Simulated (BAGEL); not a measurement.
# C2H4O2Si (SMILES C1=CO[SiH2]O1) at HF/3-21G (density fitting with qzvpp-jkfit)

Aim: the vertical ionisation energy of C2H4O2Si at HF/3-21G (density fitting with qzvpp-jkfit), from 2 runs. 

The results are computed with BAGEL 1.2.2.

16 further runs of the same task are left out: 16 set aside as unsound or not needed.

### 1 Starting point

C2H4O2Si: 9 atoms, total charge 0, spin state singlet. SMILES: `C1=CO[SiH2]O1`. Geometry: relaxed at GFN2-xTB.

Bond lengths: C1–C2 1.325 Å, C2–O3 1.368 Å, O3–Si4 1.657 Å, C1–O5 1.369 Å, Si4–O5 1.657 Å, C1–H6 1.072 Å, C2–H7 1.072 Å, Si4–H8 1.454 Å, Si4–H9 1.454 Å. Some angles: C1–C2–O3 113.7°, C2–C1–O5 113.7°, C2–O3–Si4 109.2°, O3–Si4–O5 94.1°, C1–O5–Si4 109.2°, C1–C2–H7 129.5°, O3–C2–H7 116.8°, C2–C1–H6 129.5°, O5–C1–H6 116.8°, O3–Si4–H8 110.8°.

### 2 The energy at HF/3-21G (density fitting with qzvpp-jkfit)

Input file job.json:

```json
{ "bagel" : [

{
  "title" : "molecule",
  "basis" : "3-21g",
  "df_basis" : "qzvpp-jkfit",
  "angstrom" : true,
  "geometry" : [
    { "atom" : "C", "xyz" : [       0.373560,       1.089810,      -0.479510 ] },
    { "atom" : "C", "xyz" : [       1.102730,       0.422090,       0.402540 ] },
    { "atom" : "O", "xyz" : [       0.530910,      -0.750840,       0.814740 ] },
    { "atom" : "Si", "xyz" : [      -0.924820,      -0.947080,       0.048140 ] },
    { "atom" : "O", "xyz" : [      -0.804560,       0.471240,      -0.800470 ] },
    { "atom" : "H", "xyz" : [       0.575200,       2.024760,      -0.963670 ] },
    { "atom" : "H", "xyz" : [       2.055620,       0.669670,       0.826730 ] },
    { "atom" : "H", "xyz" : [      -0.886430,      -2.090700,      -0.848530 ] },
    { "atom" : "H", "xyz" : [      -2.022210,      -0.888960,       1.000040 ] }
  ]
},

{
  "title" : "hf"
},

{
  "title" : "print",
  "file" : "orbitals.molden",
  "orbitals" : true
}

]}
```

Launch:

```
$ BAGEL_NUM_THREADS=1 BAGEL job.json > job.out
```

Log:

```text
* using 1 threads per process

  ===============================================================
  ===============================================================

  *** Geometry ***

  { "atom" : "C", "xyz" : [      0.705926,      2.059442,     -0.906143 ] },
  { "atom" : "C", "xyz" : [      2.083858,      0.797635,      0.760690 ] },
  { "atom" : "O", "xyz" : [      1.003274,     -1.418882,      1.539635 ] },
  { "atom" : "Si", "xyz" : [     -1.747657,     -1.789722,      0.090971 ] },
  { "atom" : "O", "xyz" : [     -1.520398,      0.890515,     -1.512669 ] },
  { "atom" : "H", "xyz" : [      1.086970,      3.826242,     -1.821072 ] },
  { "atom" : "H", "xyz" : [      3.884559,      1.265493,      1.562293 ] },
  { "atom" : "H", "xyz" : [     -1.675110,     -3.950850,     -1.603489 ] },
  { "atom" : "H", "xyz" : [     -3.821423,     -1.679891,      1.889802 ] },

  Number of auxiliary basis functions:      504

  Since a DF basis is specified, we compute 2- and 3-index integrals:
    o Being stored without compression. Storage requirement is 0.013 GB

  Number of basis functions:       57
  Number of electrons      :       46

    * METHOD: MOLECULE                             0.20

  *** RHF ***

  === Nuclear Repulsion ===
   236.5934516921

      * DIIS with orbital gradients will be used.

  === RHF iteration (3-21g) ===
      0       -513.81577826          0.02197217           0.05
      1       -513.91596803          0.01323068           0.04
      2       -513.95203747          0.00156830           0.04
      3       -513.95299441          0.00026441           0.04
      4       -513.95302757          0.00008410           0.04
      5       -513.95303146          0.00001783           0.04
      6       -513.95303167          0.00000357           0.04
      7       -513.95303168          0.00000063           0.04
      8       -513.95303168          0.00000032           0.04
      9       -513.95303168          0.00000010           0.04
     10       -513.95303168          0.00000002           0.04
     11       -513.95303168          0.00000001           0.04
    * SCF iteration converged.

    * Permanent dipole moment:
           (   -0.029491,    -0.029929,     0.001344) a.u.

    * METHOD: HF                                   0.65

    * METHOD: PRINT                                0.01

  ===============================================================
```

Run time: 1 s. Hardware: 1 thread of Arm Neoverse V1, shared host; peak memory 0.092 GiB.

### 3 The doublet cation

Input file input.json:

```json
{ "bagel": [

{
  "title": "molecule",
  "basis": "3-21g",
  "df_basis": "qzvpp-jkfit",
  "angstrom": true,
  "geometry": [
    { "atom": "C", "xyz": [    0.373560,    1.089810,   -0.479510 ] },
    { "atom": "C", "xyz": [    1.102730,    0.422090,    0.402540 ] },
    { "atom": "O", "xyz": [    0.530910,   -0.750840,    0.814740 ] },
    { "atom": "Si", "xyz": [   -0.924820,   -0.947080,    0.048140 ] },
    { "atom": "O", "xyz": [   -0.804560,    0.471240,   -0.800470 ] },
    { "atom": "H", "xyz": [    0.575200,    2.024760,   -0.963670 ] },
    { "atom": "H", "xyz": [    2.055620,    0.669670,    0.826730 ] },
    { "atom": "H", "xyz": [   -0.886430,   -2.090700,   -0.848530 ] },
    { "atom": "H", "xyz": [   -2.022210,   -0.888960,    1.000040 ] }
  ]
},
{
  "title": "uhf",
  "charge": 1,
  "nopen": 1
},
{
  "title": "print",
  "file": "orbitals.molden",
  "orbitals": true
}

]}
```

Launch:

```
$ BAGEL_NUM_THREADS=1 BAGEL input.json > input.out
```

Log:

```text
* using 1 threads per process

  ===============================================================
  ===============================================================

  *** Geometry ***

  { "atom" : "C", "xyz" : [      0.705926,      2.059442,     -0.906143 ] },
  { "atom" : "C", "xyz" : [      2.083858,      0.797635,      0.760690 ] },
  { "atom" : "O", "xyz" : [      1.003274,     -1.418882,      1.539635 ] },
  { "atom" : "Si", "xyz" : [     -1.747657,     -1.789722,      0.090971 ] },
  { "atom" : "O", "xyz" : [     -1.520398,      0.890515,     -1.512669 ] },
  { "atom" : "H", "xyz" : [      1.086970,      3.826242,     -1.821072 ] },
  { "atom" : "H", "xyz" : [      3.884559,      1.265493,      1.562293 ] },
  { "atom" : "H", "xyz" : [     -1.675110,     -3.950850,     -1.603489 ] },
  { "atom" : "H", "xyz" : [     -3.821423,     -1.679891,      1.889802 ] },

  Number of auxiliary basis functions:      504

  Since a DF basis is specified, we compute 2- and 3-index integrals:
    o Being stored without compression. Storage requirement is 0.013 GB

  Number of basis functions:       57
  Number of electrons      :       46

    * METHOD: MOLECULE                             0.20

  *** Open-shell HF ***

  === Nuclear Repulsion ===
   236.5934516921

      * DIIS with orbital gradients will be used.

  === UHF iteration (3-21g) ===
      0       -513.52498157          0.04259253           0.09
      1       -513.62097157          0.02922307           0.08
      2       -513.64405574          0.02101066           0.08
      3       -513.66682536          0.00094102           0.09
      4       -513.66706279          0.00019196           0.08
      5       -513.66708325          0.00008855           0.08
      6       -513.66708996          0.00002065           0.08
      7       -513.66709089          0.00001455           0.08
      8       -513.66709135          0.00000957           0.08
      9       -513.66709152          0.00000596           0.08
     10       -513.66709154          0.00000189           0.09
     11       -513.66709155          0.00000055           0.09
     12       -513.66709155          0.00000026           0.09
     13       -513.66709155          0.00000011           0.08
     14       -513.66709155          0.00000008           0.08
     15       -513.66709155          0.00000005           0.08
     16       -513.66709155          0.00000003           0.09
     17       -513.66709155          0.00000002           0.08
     18       -513.66709155          0.00000001           0.08
    * SCF iteration converged.

    * S^2 (UHF) is 0.7606

    * Permanent dipole moment:
           (   -0.758303,    -0.776163,     0.039287) a.u.

    * METHOD: UHF                                  1.74

    * METHOD: PRINT                                0.01

  ===============================================================
```

Run time: 2.1 s. Hardware: 1 thread of Arm Neoverse V1, shared host; peak memory 0.092 GiB.

### 4 Outcome

At HF/3-21G (density fitting with qzvpp-jkfit):

| quantity | value |
| --- | --- |
| singlet C2H4O2Si: total energy | -513.95303 Eh |
| singlet C2H4O2Si: dipole moment | 0.11 D |
| singlet C2H4O2Si: HOMO energy | -8.75 eV |
| singlet C2H4O2Si: LUMO energy | 4.31 eV |
| singlet C2H4O2Si: HOMO–LUMO gap | 13.07 eV |
| doublet cation: total energy | -513.66709 Eh |
| doublet cation: ⟨S²⟩ | 0.761 |
| vertical ionisation energy (to the doublet cation) | 7.781 eV |

What this shows: Removing an electron at fixed nuclei costs 7.78 eV (751 kJ/mol). The negative HOMO energy of the first species, 8.75 eV, lies 0.97 eV above that difference.
